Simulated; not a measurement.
A first try at a single point in a Gaussian basis of C₂H₆O₂Si, SMILES C=CO[SiH2]O, using the DFT code, driven from Python.

The script, `c2h6o2si.py`:
```python
'''Electronic structure of the C2H6O2Si molecule.'''

import dft as az

params = {
    'basis': 'def2-SVP',
    'method': 'mp2',
}

geometry_ang = [
    ('C', (-0.2814, 2.1636, 0.4022)),
    ('C', (-0.013, 1.0138, -0.1181)),
    ('O', (0.1524, -0.0718, 0.676)),
    ('Si', (0.6451, -1.5453, 0.0404)),
    ('O', (-0.6993, -2.1074, -0.8868)),
    ('H', (-0.4805, 3.0834, -0.2555)),
    ('H', (-0.4176, 2.3488, 1.4644)),
    ('H', (0.1503, 0.8782, -1.19)),
    ('H', (0.8184, -2.5107, 1.1753)),
    ('H', (1.7741, -1.4434, -0.7925)),
    ('H', (-1.5831, -1.8662, -0.4947)),
]
system = az.Crystal.molecule()
for symbol, xyz in geometry_ang:
    system = system.atom(symbol, xyz)

model = (
    system.calculation()
    .basis(gaussian=params['basis'])
    .correlation(params['method'])
)
print(model.to_yaml())
r = model.session().plan(threads=1).execute().report()

for key in ('converged', 'free_energy_ev', 'reference_energy_ev', 'n_frozen', 'n_occupied', 'n_virtual'):
    print(f'{key:22s} {r[key]}')

parts = r['correlation']
for name in ('random_phase', 'coupled_cluster', 'perturbative'):
    if name in parts:
        print(f'{name:16s} {parts[name]["energy"]["hartree"]:12.7f} Ha')
if 'second_order' in parts:
    pair = parts['second_order']
    print(f'MP2 same spin {pair["same_spin"]["hartree"]:.7f} Ha, opposite spin {pair["opposite_spin"]["hartree"]:.7f} Ha')

state = r['mean_field']['state']
print(f'mean field: {state["energy"]["hartree"]:.7f} Ha, <S^2> = {abs(state["spin_squared"]):.4f}, stability: {state.get("stability", {}).get("kind")}')
```

Output of `python c2h6o2si.py`:
```text
crystal:
  periodic: [false, false, false]
  atoms:
    - { symbol: C, position_ang: [-0.2814, 2.1636, 0.4022] }
    - { symbol: C, position_ang: [-0.013, 1.0138, -0.1181] }
    - { symbol: O, position_ang: [0.1524, -0.0718, 0.676] }
    - { symbol: Si, position_ang: [0.6451, -1.5453, 0.0404] }
    - { symbol: O, position_ang: [-0.6993, -2.1074, -0.8868] }
    - { symbol: H, position_ang: [-0.4805, 3.0834, -0.2555] }
    - { symbol: H, position_ang: [-0.4176, 2.3488, 1.4644] }
    - { symbol: H, position_ang: [0.1503, 0.8782, -1.19] }
    - { symbol: H, position_ang: [0.8184, -2.5107, 1.1753] }
    - { symbol: H, position_ang: [1.7741, -1.4434, -0.7925] }
    - { symbol: H, position_ang: [-1.5831, -1.8662, -0.4947] }
basis:
  gaussian:
    orbitals: def2-SVP
correlation:
  method: mp2

Traceback (most recent call last):
  File "c2h6o2si.py", line 33, in <module>
    r = model.session().plan(threads=1).execute().report()
TypeError: 'dict' object is not callable
```

Why does it end like this?

The fault: report is a dict, not a method. The change:

```diff
--- before
+++ after
@@ -32,3 +32,3 @@
 print(model.to_yaml())
-r = model.session().plan(threads=1).execute().report()
+r = model.session().plan(threads=1).execute().report
```

The mended script runs so:

Output of `python c2h6o2si.py`:
```text
crystal:
  periodic: [false, false, false]
  atoms:
    - { symbol: C, position_ang: [-0.2814, 2.1636, 0.4022] }
    - { symbol: C, position_ang: [-0.013, 1.0138, -0.1181] }
    - { symbol: O, position_ang: [0.1524, -0.0718, 0.676] }
    - { symbol: Si, position_ang: [0.6451, -1.5453, 0.0404] }
    - { symbol: O, position_ang: [-0.6993, -2.1074, -0.8868] }
    - { symbol: H, position_ang: [-0.4805, 3.0834, -0.2555] }
    - { symbol: H, position_ang: [-0.4176, 2.3488, 1.4644] }
    - { symbol: H, position_ang: [0.1503, 0.8782, -1.19] }
    - { symbol: H, position_ang: [0.8184, -2.5107, 1.1753] }
    - { symbol: H, position_ang: [1.7741, -1.4434, -0.7925] }
    - { symbol: H, position_ang: [-1.5831, -1.8662, -0.4947] }
basis:
  gaussian:
    orbitals: def2-SVP
correlation:
  method: mp2

converged              True
free_energy_ev         -14106.146931847956
reference_energy_ev    -14086.227249505504
n_frozen               9
n_occupied             [15, 15]
n_virtual              [80, 80]
MP2 same spin -0.1786319 Ha, opposite spin -0.5534029 Ha
mean field: -517.6593034 Ha, <S^2> = 0.0000, stability: minimum
```

Notes:
- Total energies depend on the basis set; only differences at equal settings carry meaning.
- The geometry is a force-field or estimated start, not a minimum of this method, and the basis set is short of its limit.
- Inner cores stay frozen, so this is valence correlation.
- S² is that of the Hartree-Fock reference.
- Wall time of the script: 1.6 s on 1 thread of Arm Neoverse V2 (shared host), peak memory 0.23 GiB.

(Lines on the test bed's own set-up are left out of the output.)
